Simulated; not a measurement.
# TlSnH3: from a guess to a relaxed structure, part 3 of 3

Where does this trial cell of TlSnH3 go when cell and atoms are let free?

DFT PBE, scalar-relativistic, plane waves, PAW.

### 5 A further run, with the input changed

Contents of input.yaml:

```yaml
crystal:
  lattice:
    - [4.5991200097, 0.0, 0.0]
    - [0.0, 4.5991200097, 0.0]
    - [0.0, 0.0, 7.5965177616]
  atoms:
    - { symbol: Tl, position: [0.5, 0.5, 0.7654916373] }
    - { symbol: Tl, position: [0.5, 0.5, 0.2345083627] }
    - { symbol: Sn, position: [0.0, 0.0, 0.2134639694] }
    - { symbol: Sn, position: [0.0, 0.0, 0.7865360306] }
    - { symbol: H, position: [0.4175204993, 0.0, 0.5] }
    - { symbol: H, position: [0.5824795007, 0.0, 0.5] }
    - { symbol: H, position: [0.0, 0.4175204993, 0.5] }
    - { symbol: H, position: [0.0, 0.5824795007, 0.5] }
    - { symbol: H, position: [0.5, 0.5, 0.5] }
    - { symbol: H, position: [0.0, 0.0, 0.5] }
basis:
  ecutwfc: 420
kpoints:
  mp_grid: { grid: [8, 8, 6] }
hamiltonian:
  xc: pbe
scf:
  occupations: { method: gaussian, width: 0.1 }
  max_iter: 50
output:
  forces: true
  eigenvalues: true
  stress: true
relax:
  adjacent_minimum: "off"
  f_tol: 0.01
  max_steps: 80
  cell: { stress_tol: 0.05 }
  max_displacement: 2.0
```

Launch:

```sh
$ dft run input.yaml --threads 1 --pin off --max-ram 2560MiB --backend cpu --events-out ev --progress --plain --runs-dir out
```

The log of the run, shortened:

```text
Warning: RAYON_NUM_THREADS=1 ignored (pool sized by the plan → 1); use --threads N
[...]
Pseudopotentials: kind: paw
Pseudopotential: Tl, paw, valence charge 13, recommended cutoff 420 eV (normal), Tl.paw
Pseudopotential: Sn, paw, valence charge 14, recommended cutoff 420 eV (normal), Sn.paw
Pseudopotential: H, paw, valence charge 1, recommended cutoff 420 eV (normal), H.paw
Functional definition: PBE
[...]
Crystal: 10 atoms, lattice volume = 160.681 Å³
[...]
    - { symbol: Sn, position: [6.482883612617307e-21, 1.1787061113852248e-20, 0.7907204436043098] }
    - { symbol: H, position: [0.41893525970404766, 1.178706111385335e-20, 0.5] }
    - { symbol: H, position: [0.5810647402959523, 1.1787061113853475e-20, 0.5] }
    - { symbol: H, position: [6.4828836126190276e-21, 0.41893525970404766, 0.5] }
    - { symbol: H, position: [6.482883612618752e-21, 0.5810647402959523, 0.5] }
    - { symbol: H, position: [0.5, 0.5, 0.5] }
    - { symbol: H, position: [6.4828836126161455e-21, 1.178706111385263e-20, 0.5] }
```

Wall time 2.5 min (1 thread of Arm Neoverse V2, shared host); peak memory 0.58 GiB.

### 6 Can this result be trusted?

The program finished normally. That alone doesn't make the input a sound one.

The suspect setting: relax.max_displacement is 2.0. The risk: steps too long. Here it did no harm, as the sound run's energy shows (within 1 meV an atom).

The way back: delete relax.max_displacement (the default then holds).

```tsv
run	ending	energy change	pressure (GPa)	gap (eV)	force (eV/Å)	cycles	time
step 4	converged	0	0.0	0.00	0.00	-	2.2 min
altered	converged	0.0 meV/atom	0.0	0.00	0.00	-	2.5 min
```

Same state: the changed walk settings leaves the energy within 0.5 meV/atom.

### 7 Results

The summary covers parts 1 to 3. Changes of volume or cell count from the first structure of part 1.

```
                                                                       quantity                                                                      value
                                         symmetry at the end (tolerance 0.05 Å)                                               space group P4/mmm (No. 123)
                                                              conventional cell  a = 4.665 Å, b = 4.665 Å, c = 7.373 Å, α = 90.00°, β = 90.00°, γ = 90.00°
                                                                         volume                                                              16.04 Å³/atom
energy over the elements (uncorrected; H, N, O, F and Cl as molecules), grey Sn                                                              +0.33 eV/atom
                                                                gap on the mesh                                                               none (metal)
```

What this shows: The space group P4/mmm (No. 123) is kept, and the volume per atom shrinks by 8.2 % from the first guess. With a positive formation energy it can't be a ground state. No finished test with a distortion of lower symmetry is shown, so the end may be a saddle point. The runs treat Tl without spin-orbit coupling.
